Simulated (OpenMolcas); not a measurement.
# F: a chain of runs

Aim: a series of 9 runs (ROHF/def2-SVP, CASSCF(7,4)/def2-SVP, CASPT2(7,4)/def2-SVP, CASPT2[IPEA 0](7,4)/def2-SVP, SC-NEVPT2(7,4)/def2-SVP, PC-NEVPT2(7,4)/def2-SVP, MC-PDFT[tPBE](7,4)/def2-SVP, MC-PDFT[ftPBE](7,4)/def2-SVP, and more) of F. 

Program for the calculation: OpenMolcas 26.06.

86 further runs of the same task are left out: 86 set aside as unsound or not needed.

### Step 1. The energy at ROHF/def2-SVP (run 1)

File step1.inp:

```
&GATEWAY
 BASLIB=$CurrDir
 COORD
 1
 angstrom
 F        0.000000       0.000000       0.000000
 BASIS=def2-SVP
 GROUP=NoSym

&SEWARD

&SCF
 UHF
 SPIN=2
 PRORBITALS=0

&RASSCF
 FILEORB=$Project.UnaOrb
 SPIN=2
 NACTEL=1 0 0
 INACTIVE=4
 RAS2=1
 OUTORBITALS=Canonical
 ORBLISTING=NoCore
```

The basis set def2-SVP is read from a file made from the Basis Set Exchange's data (not shown).

Started as:

```sh
$ export MOLCAS_MEM=1860
$ pymolcas step1.inp > step1.log
```

The program printed:

```text
--- Start Module: gateway ---
[...]
--- Stop Module: gateway /rc=_RC_ALL_IS_WELL_ ---
[...]
      Basis functions           14
[...]
--- Start Module: scf ---
[...]
       Convergence after   9 Iterations
[...]
::    Total SCF energy                                -99.2840512006
[...]
      Total spin, S                                     0.5012059072
[...]
--- Stop Module: scf /rc=_RC_ALL_IS_WELL_ ---
--- Start Module: rasscf ---
[...]
      Number of active orbitals                  1
[...]
      Spin quantum number                      0.5
[...]
      Active orbitals                            1
[...]
      Number of CSFs                             1
[...]
      Number of root(s) required                 1
[...]
      Convergence after  5 iterations
[...]
      printout of CI-coefficients larger than  0.05 for root  1
      energy=     -99.280473
      conf/sym  1     Coeff  Weight
             1  u   1.00000 1.00000
      Natural orbitals and occupation numbers for root  1
      sym 1:   1.000000
      ************************************************************************************************************************
      *                                                    Final results                                                     *
[...]
::    RASSCF root number  1 Total energy:    -99.28047308
[...]
      Total electronic charge=    9.000000
      Total            charge=   -0.000000
[...]
      Dipole Moment (debye):
      Origin of the operator (angstrom)=    0.0000    0.0000    0.0000
                   X=  2.6250E-17               Y=  3.7852E-16               Z= -1.5499E-16           Total=  4.0987E-16
      Quadrupole Moment (debye*angstrom):
[...]
--- Stop Module: rasscf /rc=_RC_ALL_IS_WELL_ ---
[...]
```

Run time: 2.8 s. Hardware: 1 thread of Intel Xeon Platinum 8259CL at 2.50GHz (Skylake/Cascade Lake), shared host; peak memory 0.37 GiB.

### Step 2. The F atom: the energy at CASSCF(7,4)/def2-SVP (run 2)

File step2.inp:

```
&GATEWAY
  BasLib=$CurrDir
  Coord
  1
  angstrom
  F        0.000000       0.000000       0.000000
  Basis=def2-SVP
  Group=NoSym

&SEWARD

&RASSCF
  FileOrb=$CurrDir/step1.RasOrb
  Spin=2
  Nactel=7 0 0
  Inactive=1
  Ras2=4
  OrbListing=NoCore
```

The basis set def2-SVP is read from a file made from the Basis Set Exchange's data (not shown).

Run the same way, it converges to -99.28047 Eh (log not shown).

Runs 3 to 6 aren't shown in full; the table further down has their settings and results.

### Step 3. The F atom: the energy at MC-PDFT[tPBE](7,4)/def2-SVP (run 7)

File step7.inp:

```
&GATEWAY
 BasLib=$CurrDir
 Coord
 1
 angstrom
 F        0.000000       0.000000       0.000000
 Basis=def2-SVP
 Group=NoSym

&SEWARD

&RASSCF
 FileOrb=$CurrDir/step2.RasOrb
 Spin=2
 Nactel=7 0 0
 Inactive=1
 Ras2=4
 OrbListing=NoCore

&MCPDFT
 KSDFT=T:PBE
```

The basis set def2-SVP is read from a file made from the Basis Set Exchange's data (not shown).

Run the same way, it converges to -99.53036 Eh (log not shown).

Run 8 isn't shown in full; the table further down has it.

### Step 4. The F atom: a single-point energy at MRCI(7,4)/def2-SVP (run 9)

File step9.inp:

```
&GATEWAY
  BasLib = $CurrDir
  Coord
  1
  angstrom
  F        0.000000       0.000000       0.000000
  Basis = def2-SVP
  Group = NoSym

&SEWARD

&RASSCF
  FileOrb = $CurrDir/step2.RasOrb
  Spin = 2
  Nactel = 7 0 0
  Inactive = 1
  Ras2 = 4
  OrbListing = NoCore

&MOTRA
  LumOrb
  Frozen = 1

&GUGA
  Electrons = 7
  Spin = 2
  Inactive = 0
  Active = 4
  CIAll = 1

&MRCI
  SDCI
```

The basis set def2-SVP is read from a file made from the Basis Set Exchange's data (not shown).

Run the same way, it converges to -99.43073 Eh (log not shown).

### Step 5. Overview of the runs

```
run                         level   active rule  inactive  energy (Eh)  dipole moment (D) of the reference  wall time
  1                 ROHF/def2-SVP             –         –   -99.280473                                0.00      2.8 s
  2          CASSCF(7,4)/def2-SVP  full valence         1   -99.280473                                0.00      2.2 s
  3          CASPT2(7,4)/def2-SVP  full valence         1   -99.424959                                0.00      2.7 s
  4  CASPT2[IPEA 0](7,4)/def2-SVP  full valence         1   -99.426855                                0.00      2.2 s
  5       SC-NEVPT2(7,4)/def2-SVP  full valence         1   -99.406070                                0.00      2.4 s
  6       PC-NEVPT2(7,4)/def2-SVP  full valence         1   -99.406346                                0.00      2.3 s
  7   MC-PDFT[tPBE](7,4)/def2-SVP  full valence         1   -99.530356                                0.00      2.4 s
  8  MC-PDFT[ftPBE](7,4)/def2-SVP  full valence         1   -99.561189                                0.00      2.4 s
  9            MRCI(7,4)/def2-SVP  full valence         1   -99.430731                                0.00      2.5 s
```

### Step 6. Summary of results

| quantity | value |
| --- | --- |
| F atom, run 9: total energy | -99.43073 Eh |
| F atom, run 9: dipole moment (CASSCF density) | 0.00 D |

In words: Below the ROHF energy at the same shape and in the same basis (def2-SVP): CASSCF(7,4) +0.0 mEh; CASPT2(7,4) -144.5 mEh; CASPT2[IPEA 0](7,4) -146.4 mEh; SC-NEVPT2(7,4) -125.6 mEh; PC-NEVPT2(7,4) -125.9 mEh; MRCI(7,4) -150.3 mEh. Active-space methods hold only the correlation inside their space unless a perturbation or CI step follows. All runs together took 22 s, the longest 2.8 s.
